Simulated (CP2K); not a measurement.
# A workflow on C2H6CuFS (SMILES C[S](C)->[Cu][F])

Aim: a structure relaxation (IPEA1-xTB), then molecular dynamics (IPEA1-xTB) of C2H6CuFS. 

Program for the calculation: CP2K 2026.2.

4 further runs of the same task are left out: 4 set aside as unsound or not needed.

## (1) Starting point

C2H6CuFS has 11 atoms, charge 0, and is taken as a singlet. SMILES: `C[S](C)->[Cu][F]`. The shape comes from GFN2-xTB, which is rough for such elements, and wasn't checked as a minimum. This is one conformer, not always the lowest. The run starts from this shape.

Bond lengths: Cu1–S2 2.187 Å, S2–C3 1.825 Å, S2–C4 1.825 Å, Cu1–F11 1.704 Å, C3–H5 1.085 Å, C3–H6 1.087 Å, C3–H7 1.085 Å, C4–H8 1.085 Å, C4–H9 1.087 Å, C4–H10 1.085 Å. Some angles: Cu1–S2–C3 103.1°, Cu1–S2–C4 103.0°, C3–S2–C4 98.6°, S2–Cu1–F11 177.4°, S2–C3–H5 110.1°, S2–C3–H6 108.5°, S2–C3–H7 107.1°, S2–C4–H8 110.1°, S2–C4–H9 108.5°, S2–C4–H10 107.2°.

## (2) A geometry optimisation at IPEA1-xTB (run 1)

File molecule.xyz:

```xyz
11

Cu     0.963430    -0.306300    -1.937290
S      0.877290    -0.273510     0.247460
C     -0.615570    -1.256090     0.617720
C      0.207970     1.386010     0.607410
H     -1.447350    -0.915350     0.009850
H     -0.841880    -1.154730     1.675780
H     -0.383430    -2.290040     0.386090
H     -0.682290     1.566720     0.014040
H     -0.015740     1.445180     1.669200
H      0.979000     2.104870     0.350870
F      0.958580    -0.306750    -3.641120
```

File calc.inp:

```
&GLOBAL
 PROJECT calc
 RUN_TYPE GEO_OPT
 PRINT_LEVEL LOW
&END GLOBAL

&FORCE_EVAL
 METHOD QS
 &DFT
  CHARGE 0
  MULTIPLICITY 1
  &QS
   METHOD XTB
   EPS_DEFAULT 1.0E-10
   &XTB
    GFN_TYPE TBLITE
    &TBLITE
     METHOD IPEA1
    &END TBLITE
    CHECK_ATOMIC_CHARGES F
   &END XTB
  &END QS
  &POISSON
   PERIODIC NONE
   POISSON_SOLVER ANALYTIC
  &END POISSON
  &SCF
   SCF_GUESS ATOMIC
   EPS_SCF 1.0E-07
   MAX_SCF 150
   ADDED_MOS 2
   &DIAGONALIZATION
    ALGORITHM STANDARD
   &END DIAGONALIZATION
   &MIXING
    METHOD DIRECT_P_MIXING
    ALPHA 0.4
   &END MIXING
   &SMEAR ON
    METHOD FERMI_DIRAC
    ELECTRONIC_TEMPERATURE [K] 300
   &END SMEAR
  &END SCF
  &PRINT
   &MOMENTS
    PERIODIC F
    REFERENCE COM
    MAX_MOMENT 1
   &END MOMENTS
   &MULLIKEN OFF
   &END MULLIKEN
   &HIRSHFELD OFF
   &END HIRSHFELD
  &END PRINT
 &END DFT
 &SUBSYS
  &CELL
   ABC [angstrom] 10.4 12.4 13.3
   PERIODIC NONE
  &END CELL
  &TOPOLOGY
   COORD_FILE_NAME molecule.xyz
   COORD_FILE_FORMAT XYZ
   &CENTER_COORDINATES
   &END CENTER_COORDINATES
  &END TOPOLOGY
 &END SUBSYS
&END FORCE_EVAL

&MOTION
 &GEO_OPT
  OPTIMIZER BFGS
  MAX_ITER 100
  MAX_FORCE 4.5E-04
  RMS_FORCE 3.0E-04
 &END GEO_OPT
 &PRINT
  &TRAJECTORY
   &EACH
    GEO_OPT 1
   &END EACH
  &END TRAJECTORY
  &FORCES ON
   &EACH
    GEO_OPT 1
   &END EACH
  &END FORCES
  &RESTART OFF
  &END RESTART
  &RESTART_HISTORY OFF
  &END RESTART_HISTORY
 &END PRINT
&END MOTION
```

Run with:

```bash
OMP_NUM_THREADS=1 cp2k.psmp calc.inp > calc.out
```

The program printed:

```text
CP2K| version string:                                       CP2K version 2026.2
[...]
 GLOBAL| Method name                                                        CP2K
[...]
 GLOBAL| Run type                                                        GEO_OPT
[...]
                             - Atoms:                                         11
[...]
                             - Spherical basis functions:                     45
[...]
 Number of electrons:                                                         38
[...]
  *** SCF run converged in    13 steps ***
[...]
 ENERGY| Total FORCE_EVAL ( QS ) energy [hartree]            -21.912274647080750
[...]
 OPT| Step number                                                              0
[...]
 OPT| Total energy [hartree]                                      -21.9122746471
[...]
 OPT| Step number                                                             26
[...]
 OPT| Total energy [hartree]                                      -21.9201631935
[...]
 OPT| Step number                                                             27
[...]
 OPT| Total energy [hartree]                                      -21.9201631040
[...]
 ***                    GEOMETRY OPTIMIZATION COMPLETED                      ***
[...]
  *** SCF run converged in     1 steps ***
[...]
  Fermi energy:                                                -0.27096263810534
[...]
 TB_DIPOLE| Moment [Debye]         -2.18020537       0.70575817       7.66839102
 TB_DIPOLE| Derivative [a.u.]       0.00000000       0.00000000       0.00000000
 ENERGY| Total FORCE_EVAL ( QS ) energy [hartree]            -21.920163103988202
[...]
```

It took 1.7 s on 1 thread of Arm Neoverse N1, shared host; peak memory 0.14 GiB.

Steps, from the record of the run:

```tsv
step	energy from the first frame kept (eV)	largest force (eV/Å)
1	0.0000	1.7479
3	-0.1018	0.1134
5	-0.1039	0.0694
7	-0.1084	0.1522
9	-0.1140	0.0674
11	-0.1163	0.0548
13	-0.1169	0.0205
15	-0.1170	0.0189
17	-0.1173	0.0458
19	-0.1178	0.0151
21	-0.1181	0.0211
23	-0.1184	0.0234
25	-0.1183	0.0023
27	-0.1183	0.0004
28	-0.1183	0.0004
```

After the run. Bond lengths: Cu1–S2 2.265 Å, S2–C3 1.817 Å, S2–C4 1.817 Å, Cu1–F11 1.859 Å, C3–H5 1.086 Å, C3–H6 1.086 Å, C3–H7 1.085 Å, C4–H8 1.086 Å, C4–H9 1.086 Å, C4–H10 1.085 Å. Some angles: Cu1–S2–C3 108.2°, Cu1–S2–C4 108.2°, C3–S2–C4 99.8°, S2–Cu1–F11 177.4°, S2–C3–H5 109.6°, S2–C3–H6 107.9°, S2–C3–H7 106.2°, S2–C4–H8 109.6°, S2–C4–H9 107.9°, S2–C4–H10 106.2°.

## (3) A short trajectory at IPEA1-xTB (NVE dynamics) (run 2)

File molecule.xyz:

```xyz
11

Cu     6.406069     5.982137     5.559908
S      6.217742     6.049703     7.816196
C      4.785599     5.041332     8.297773
C      5.610089     7.695826     8.286107
H      3.897722     5.401320     7.785547
H      4.672524     5.114519     9.375745
H      5.017299     4.023739     8.000609
H      4.673572     7.898388     7.774060
H      5.477505     7.708035     9.364268
H      6.377095     8.400579     7.981954
F      6.640719     5.902868     3.717215
```

File run.py:

```python
import numpy as np
from ase.io import read
from ase.calculators.cp2k import CP2K
from ase import units
from ase.md.verlet import VelocityVerlet
from ase.md.velocitydistribution import MaxwellBoltzmannDistribution, Stationary, ZeroRotation

atoms = read("molecule.xyz")
atoms.set_cell([10.7, 12.4, 13.7])
atoms.center()
template = """
&FORCE_EVAL
  METHOD QS
  &DFT
    CHARGE 0
    MULTIPLICITY 1
    &QS
      METHOD XTB
      EPS_DEFAULT 1.0E-10
      &XTB
        GFN_TYPE TBLITE
        &TBLITE
          METHOD IPEA1
        &END TBLITE
        CHECK_ATOMIC_CHARGES F
      &END XTB
    &END QS
    ! no periodic images
    &POISSON
      PERIODIC NONE
      POISSON_SOLVER ANALYTIC
    &END POISSON
    &SCF
      SCF_GUESS ATOMIC
      EPS_SCF 1.0E-07
      MAX_SCF 150
      ADDED_MOS 2
      &DIAGONALIZATION
        ALGORITHM STANDARD
      &END DIAGONALIZATION
      &MIXING
        METHOD DIRECT_P_MIXING
        ALPHA 0.4
      &END MIXING
      &SMEAR ON
        METHOD FERMI_DIRAC
        ELECTRONIC_TEMPERATURE [K] 300
      &END SMEAR
    &END SCF
    &PRINT
      &MOMENTS
        PERIODIC F
        REFERENCE COM
        MAX_MOMENT 1
      &END MOMENTS
      &MULLIKEN OFF
      &END MULLIKEN
      &HIRSHFELD OFF
      &END HIRSHFELD
    &END PRINT
  &END DFT
  ! structure
  &SUBSYS
  &END SUBSYS
&END FORCE_EVAL
"""
calculator = CP2K(command="cp2k.psmp -s", label="molecule", inp=template, basis_set=None, basis_set_file=None, potential_file=None, pseudo_potential=None, xc=None, cutoff=None, max_scf=None, charge=None, uks=False,
            force_eval_method=None, print_level="LOW", poisson_solver=None, stress_tensor=False)
atoms.calc = calculator
MaxwellBoltzmannDistribution(atoms, temperature_K=100, rng=np.random.default_rng(5733))
Stationary(atoms)
ZeroRotation(atoms)
dyn = VelocityVerlet(atoms, timestep=0.25 * units.fs, trajectory="md.traj")
def report():
    print(f"{dyn.nsteps:4d} {atoms.get_potential_energy():16.6f} {atoms.get_kinetic_energy():10.6f} {atoms.get_temperature():8.1f}")
dyn.attach(report)
print("step   Epot/eV   Ekin/eV   T/K")
dyn.run(80)
```

Run with:

```bash
OMP_NUM_THREADS=1 python run.py
```

The program printed:

```text
run.py:70: DeprecationWarning: Use thermalize_momenta
  MaxwellBoltzmannDistribution(atoms, temperature_K=100, rng=np.random.default_rng(5733))
step   Epot/eV   Ekin/eV   T/K
   0      -596.477972   0.193861    136.3
   1      -596.476894   0.192869    135.6
   2      -596.473889   0.189960    133.6
   3      -596.469180   0.185354    130.4
   4      -596.463116   0.179400    126.2
   5      -596.456137   0.172533    121.3
   6      -596.448728   0.165237    116.2
   7      -596.441370   0.157987    111.1
   8      -596.434490   0.151210    106.3
   9      -596.428419   0.145233    102.1
  10      -596.423365   0.140265     98.6
  11      -596.419396   0.136373     95.9
  12      -596.416442   0.133489     93.9
  13      -596.414313   0.131422     92.4
  14      -596.412725   0.129893     91.4
  15      -596.411341   0.128567     90.4
  16      -596.409814   0.127097     89.4
  17      -596.407823   0.125169     88.0
  18      -596.405120   0.122533     86.2
  19      -596.401551   0.119036     83.7
  20      -596.397079   0.114644     80.6
  21      -596.391791   0.109442     77.0
  22      -596.385898   0.103640     72.9
  23      -596.379714   0.097550     68.6
  24      -596.373631   0.091564     64.4
  25      -596.368084   0.086111     60.6
  26      -596.363503   0.081620     57.4
  27      -596.360268   0.078467     55.2
  28      -596.358663   0.076934     54.1
  29      -596.358839   0.077171     54.3
  30      -596.360793   0.079173     55.7
  31      -596.364356   0.082775     58.2
  32      -596.369214   0.087662     61.7
  33      -596.374933   0.093403     65.7
  34      -596.381006   0.099497     70.0
  35      -596.386913   0.105425     74.1
  36      -596.392167   0.110705     77.9
  37      -596.396375   0.114944     80.8
  38      -596.399269   0.117879     82.9
  39      -596.400738   0.119396     84.0
  40      -596.400828   0.119543     84.1
  41      -596.399733   0.118511     83.3
  42      -596.397772   0.116616     82.0
  43      -596.395339   0.114252     80.4
  44      -596.392868   0.111845     78.7
  45      -596.390769   0.109806     77.2
  46      -596.389391   0.108481     76.3
  47      -596.388977   0.108110     76.0
  48      -596.389643   0.108810     76.5
  49      -596.391365   0.110556     77.8
  50      -596.393987   0.113193     79.6
  51      -596.397239   0.116455     81.9
  52      -596.400775   0.119997     84.4
  53      -596.404206   0.123434     86.8
  54      -596.407148   0.126384     88.9
  55      -596.409260   0.128506     90.4
  56      -596.410280   0.129543     91.1
  57      -596.410055   0.129341     91.0
  58      -596.408557   0.127873     89.9
  59      -596.405891   0.125245     88.1
  60      -596.402289   0.121686     85.6
  61      -596.398092   0.117535     82.7
  62      -596.393717   0.113207     79.6
  63      -596.389617   0.109151     76.8
  64      -596.386232   0.105806     74.4
  65      -596.383940   0.103545     72.8
  66      -596.383008   0.102633     72.2
  67      -596.383559   0.103192     72.6
  68      -596.385551   0.105182     74.0
  69      -596.388782   0.108400     76.2
  70      -596.392909   0.112505     79.1
  71      -596.397488   0.117059     82.3
  72      -596.402030   0.121575     85.5
  73      -596.406055   0.125578     88.3
  74      -596.409150   0.128657     90.5
  75      -596.411015   0.130514     91.8
  76      -596.411490   0.130990     92.1
  77      -596.410571   0.130080     91.5
  78      -596.408404   0.127930     90.0
  79      -596.405262   0.124811     87.8
  80      -596.401508   0.121082     85.2
```

molecule.out (excerpt; [...] marks lines left out):

```text
CP2K| version string:                                       CP2K version 2026.2
[...]
 GLOBAL| Method name                                                        CP2K
[...]
 GLOBAL| Run type                                                   ENERGY_FORCE
[...]
 *** WARNING in qs_kind_types.F:2330 :: Information provided in the input ***
 *** file regarding BASIS for KIND <Cu> will be ignored!                  ***
 *** WARNING in qs_kind_types.F:2330 :: Information provided in the input ***
 *** file regarding BASIS for KIND <S> will be ignored!                   ***
 *** WARNING in qs_kind_types.F:2330 :: Information provided in the input ***
 *** file regarding BASIS for KIND <C> will be ignored!                   ***
 *** WARNING in qs_kind_types.F:2330 :: Information provided in the input ***
 *** file regarding BASIS for KIND <H> will be ignored!                   ***
[...]
  *** SCF run converged in    13 steps ***
[...]
  *** SCF run converged in     9 steps ***
[...]
  Fermi energy:                                                -0.27070192234694
[...]
 TB_DIPOLE| Moment [Debye]         -2.18521679       0.68346838       7.68990315
 TB_DIPOLE| Derivative [a.u.]       0.00000000       0.00000000       0.00000000
 ENERGY| Total FORCE_EVAL ( QS ) energy [hartree]            -21.918565144402784
[...]
 Number of electrons:                                                         38
[...]
```

Wall time 5.4 s (1 thread of Arm Neoverse N1, shared host); peak memory 0.14 GiB.

Step by step:

```tsv
step	potential energy change (eV)	largest force (eV/Å)	temperature (K)
0	0.0000	0.0004	136
4	0.0149	0.8239	126
8	0.0435	1.3722	106
12	0.0615	1.5719	94
16	0.0682	1.5235	89
20	0.0809	1.4812	81
24	0.1043	1.6521	64
28	0.1193	1.8451	54
32	0.1088	1.7594	62
36	0.0858	1.4372	78
40	0.0771	1.3031	84
44	0.0851	1.2825	79
48	0.0883	1.2300	77
52	0.0772	1.1501	84
56	0.0677	1.0469	91
60	0.0757	0.9231	86
64	0.0917	1.4655	74
68	0.0924	1.5226	74
72	0.0759	1.0499	86
76	0.0665	0.7458	92
80	0.0765	1.1973	85
```

## (4) Results

| quantity | value |
| --- | --- |
| run 1, IPEA1-xTB: total energy at the end | -21.92016 Eh |
| run 1, IPEA1-xTB: dipole moment (from atomic charges alone) | 8.00 D |
| run 2, IPEA1-xTB: potential energy of the last frame | -21.91735 Eh |

**Reading.** The dipole (run 1, IPEA1-xTB) comes from point charges on the atoms alone, without atomic dipoles, so it is partial. The optimisation (run 1, IPEA1-xTB) took 27 steps and changed the energy by -0.215 eV. The run spans only 20 fs, so it is not equilibrated: the temperature averages 83 K over its second half, against 136 K at the start, as kinetic energy flows into the vibrations of a start near a minimum.
